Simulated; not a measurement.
# C: one candidate of a structure search, part 2 of 4

The task: take a trial cell of C to zero force and stress.

DFT PBE, scalar-relativistic, plane waves, PAW. Earlier steps stand in the parts before.

### 5 Spin check on a coarse mesh

The input, input.yaml:

```yaml
crystal:
  lattice:
    - [2.0602016795, 0.0, 0.0]
    - [-1.0301008397, 1.7841869914, 0.0]
    - [0.0, 0.0, 1.5516884034]
  atoms:
    - { symbol: C, position: [0.0, 0.0, 0.5], spin: 1.0 }
basis:
  ecutwfc: 420
kpoints:
  mp_grid: { grid: [12, 12, 10] }
hamiltonian:
  xc: pbe
scf:
  occupations: { method: gaussian, width: 0.1 }
  lower_state_search: "off"
output:
  forces: true
  stress: true
  eigenvalues: true
  populations: true
magnetization:
  spin_polarized: true
```

On the command line:

```sh
$ dft run input.yaml --threads 1 --pin off --max-ram 2560MiB --backend cpu --events-out ev --progress --plain --runs-dir out
```

The program printed (excerpt; [...] marks lines left out):

```text
[...]
SCF converged after 14 iterations
Magnetization: -0.0000 μB (2.0000 up, 2.0000 down)
Absolute magnetization: 0.0000 μB (∫|ρ↑−ρ↓|, with the PAW one-centre terms)
Spin contamination: 0.0000 ħ² per cell (⟨S²⟩ above its minimum at these occupations)
Per-site moments (μB) at R_I (Å): [(-2.4656456350068323e-7, 0.6400714664025)]
Free energy (F): -248.001322 eV
[...]
E sigma→0 (E₀):  -248.000093 eV
[...]
       -5.185067      -0.000000       0.000000
       -0.000000      -5.185067       0.000000
        0.000000       0.000000       9.997122
  P = ⅓ Tr σ = -0.1243 GPa (-1.243 kbar)
--- Band table (eV; the first three rows and the last of 228) ---
  k-point 0 ↑: bands = ["-7.7958", "19.8751", "19.8751", "32.3252", "38.4584", "42.2055", "42.2055"]
[...]
--- Löwdin populations: 1 site ---
  site symbol       q [e]    m [muB]
     0      C      3.9805    -0.0000
  spilling = 0.004881 (of n_electrons = 4.000000)
```

Wall time 5 s (1 thread of Intel Xeon at 2.50GHz (Skylake/Cascade Lake), shared host); peak memory 0.26 GiB.

By site:

| atom | Löwdin electrons |
| --- | --- |
| C1 | 3.98 |

The same cell is solved with trial moments on C. The largest site moment that stays is 0.00 μB and the cell's total 0.00 μB. The workflow keeps spin only above 0.25 μB on a site, so the next run goes without spin.

(Continued in part 3 of 4.)
